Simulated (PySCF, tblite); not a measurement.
# BCl₂H₆Hf₂NO₆, a small molecule taken as a stand-in for a surface group (hafnia oxo dimer): infrared bands, NMR shifts, core binding energies and electronic excitations, part 2 of 2

tblite 0.8.0 and PySCF 2.14.0. Atoms count from 0, parts from 1.

### 6 Excited states and response: B3LYP/def2-SVP

Job settings and geometry (Å):

```
{"job": {"kind": "uv", "xc": "B3LYP", "basis": "def2-SVP", "nstates": 6, "ntriplets": 2, "ip": false}, "charge": 0, "multiplicity": 1}
O      1.865338    -0.959040    -2.338295
Hf     0.885415     0.514970    -1.698364
O      1.851337     1.750940    -0.636980
O      0.475273     1.533343    -3.234272
O     -0.780658     0.052520    -0.866135
Hf    -1.548604    -0.593299     0.707202
O     -3.280370     0.102251     0.894878
O     -1.619553    -2.461406     0.911537
N     -0.485496     0.215778     2.324833
B      0.859954    -0.040119     2.303901
Cl     1.462146    -1.054180     0.909568
Cl     2.035719     0.483705     3.513731
H      2.501666    -1.666253    -2.437459
H      2.170871     2.653662    -0.693211
H      0.482318     1.556656    -4.191726
H     -4.079127     0.469990     0.514877
H     -2.005938    -3.337621     0.900493
H     -0.790290     0.778103     3.115420
```

With the program's defaults for keys left out, this is: TDDFT B3LYP/def2-SVP, vertical, gas phase, core orbitals frozen in the response.

Log:

```text
coarse grid: 86528 points
cycle   1  E = -1550.0141371460  dE = -2.382e+01  |g| = 2.103e+00  |ddm| = 1.132e+01
cycle   2  E = -1541.4611698717  dE =  8.553e+00  |g| = 4.997e+00  |ddm| = 1.518e+01
cycle   3  E = -1550.2960143193  dE = -8.835e+00  |g| = 1.784e+00  |ddm| = 1.475e+01
cycle   4  E = -1550.9634949733  dE = -6.675e-01  |g| = 3.000e-01  |ddm| = 1.255e+00
cycle   5  E = -1550.9734092295  dE = -9.914e-03  |g| = 2.677e-01  |ddm| = 5.666e-01
cycle   6  E = -1550.9892362152  dE = -1.583e-02  |g| = 4.729e-02  |ddm| = 2.796e-01
cycle   7  E = -1550.9896369337  dE = -4.007e-04  |g| = 2.419e-02  |ddm| = 5.659e-02
cycle   8  E = -1550.9897427143  dE = -1.058e-04  |g| = 7.227e-03  |ddm| = 1.953e-02
cycle   9  E = -1550.9897533573  dE = -1.064e-05  |g| = 1.112e-03  |ddm| = 6.060e-03
cycle  10  E = -1550.9897535056  dE = -1.483e-07  |g| = 8.085e-04  |ddm| = 1.484e-03
final grid: 175920 points
cycle  11  E = -1550.9896695982  dE =  2.685e-07  |g| = 1.679e-03  |ddm| = 2.604e-03
cycle  12  E = -1550.9896675971  dE =  2.001e-06  |g| = 3.637e-03  |ddm| = 3.546e-03
cycle  13  E = -1550.9896701445  dE = -2.547e-06  |g| = 1.997e-04  |ddm| = 2.392e-03
cycle  14  E = -1550.9896701536  dE = -9.093e-09  |g| = 3.924e-05  |ddm| = 2.010e-04
cycle  15  E = -1550.9896701539  dE = -2.883e-10  |g| = 1.056e-05  |ddm| = 3.667e-05
converged SCF energy = -1550.9896701539

Static polarisability (au): isotropic 118.912, principal 102.450 127.029 127.258

Singlet excitations
state   eV       nm        f      main configurations
  1   6.7350    184.1   0.00109   H->L 0.95
  2   6.9569    178.2   0.10187   H->L+1 0.81
  3   7.0106    176.9   0.00873   H-1->L 0.51, H-1->L+1 0.28
  4   7.0742    175.3   0.00859   H-2->L 0.26, H-1->L+1 0.18, H-1->L 0.17
  5   7.0982    174.7   0.00158   H-2->L 0.42, H-1->L 0.12, H-4->L 0.12
  6   7.1240    174.0   0.00833   H-3->L 0.81

Triplet excitations (Tamm-Dancoff, eV): 5.9484 6.6368
```

It took 78 s on 1 thread of Intel Xeon 6975P-C, shared host; peak memory 1.2 GiB.

Frontier orbitals and where they lie:

```
orbital     eV                          atoms
 HOMO−3  -8.15      O2 39 %, O4 20 %, O0 13 %
 HOMO−2  -8.09      O2 44 %, O0 15 %, O3 15 %
 HOMO−1  -8.00  Cl11 25 %, O4 20 %, Cl10 17 %
   HOMO  -7.66     N8 51 %, Cl11 19 %, B9 7 %
   LUMO  -0.17    Hf5 44 %, Hf1 26 %, H15 6 %
 LUMO+1   0.07    Hf5 35 %, B9 27 %, Hf1 16 %
 LUMO+2   0.23    Hf1 31 %, B9 22 %, Hf5 20 %
```

With each of the 6 states as a Gaussian band of 0.4 eV half-width at 1/e, the curve within the window shown has maxima at 178 nm (ε 5,200) L/(mol cm). Beyond the last state computed it falls off for lack of states. The curve at chosen wavelengths:

nm, ε (L/mol/cm) and a bar:
```
      167       1566 #########
      168       1960 ###########
      170       2848 ################
      171       3310 ###################
      173       4177 ########################
      174       4540 ##########################
      175       4833 ############################
      177       5154 ##############################
      178       5172 ##############################
      180       4930 #############################
      181       4689 ###########################
      182       4386 #########################
      184       3658 #####################
      185       3265 ###################
      187       2490 ##############
      188       2130 ############
      189       1799 ##########
      191       1235 #######
      192       1005 #####
      194        643 ###
      195        506 ###
      196        394 ##
      198        232 #
      199        176 #
      201         98 
      202         72
```

Ground-state properties from the same run:

| property | computed |
| --- | --- |
| dipole moment (D) | 2.59 |
| polarisability (Å³) | 17.62 |
| HOMO–LUMO gap (eV) | 7.49 |
| −ε(HOMO) (eV) | 7.66 |

### 7 Results

This closing draws on all 2 parts.

```
                                                    quantity                                                                                         value
                   strongest single infrared mode (GFN1-xTB)                                                                                     1353 cm⁻¹
                 shieldings of H, O (PBE0/def2-SVP+pcSseg-1)  H17 26.0, H13 27.7, H15 27.8, H14 27.9, H16 28.3, H12 28.8, O4 -102.3, O6 149.6 ppm and more
                       surface potential, least and greatest                                                                            -1.30 V and 2.26 V
O1s binding energies, SCAN/pcX-2 (standing for 3 of 6 atoms)                                                            O6 537.84, O7 537.54, O4 536.28 eV
                             lowest singlet (B3LYP/def2-SVP)                                                                   6.74 eV (184 nm), f = 0.001
                    brightest single state of those computed                                                                   state 2, 6.96 eV, f = 0.102
                                              lowest triplet                                                                                       5.95 eV
```

**Reading.** No mode is imaginary at GFN1-xTB; the softest lies at 22 cm⁻¹. At PBE0/def2-SVP+pcSseg-1: Shielding is most anisotropic at O4 (span 528 ppm, paramagnetic term -503 ppm). The O1s levels kept as sound span 1.56 eV, from O4 (oxygen bonded to 2 Hf) up to O6 (oxygen bonded to Hf, H). Only 3 of the 6 O atoms are covered by sound results. The first singlet state (HOMO→LUMO 0.95) lies at 6.74 eV and is weak; of the 6 states computed, the strongest absorption comes from state 2 at 6.96 eV. The lowest triplet lies 0.79 eV below the lowest singlet (triplets in Tamm-Dancoff, singlets in full TDDFT). Spin-orbit coupling, left out, mixes singlets and triplets in elements this heavy. The basis of B3LYP/def2-SVP has no diffuse functions, so Rydberg states are missing and the high states are unreliable. Tight-binding geometries are rough for metal atoms; that holds for every run here that uses one unrelaxed. Spin-orbit coupling is left out, which matters for shieldings and couplings at and beside the heavy atoms. A capped cluster stands for the solid here, so long-range fields and strain are missing, and bands or shifts of the capping hydrogens have no counterpart in it.
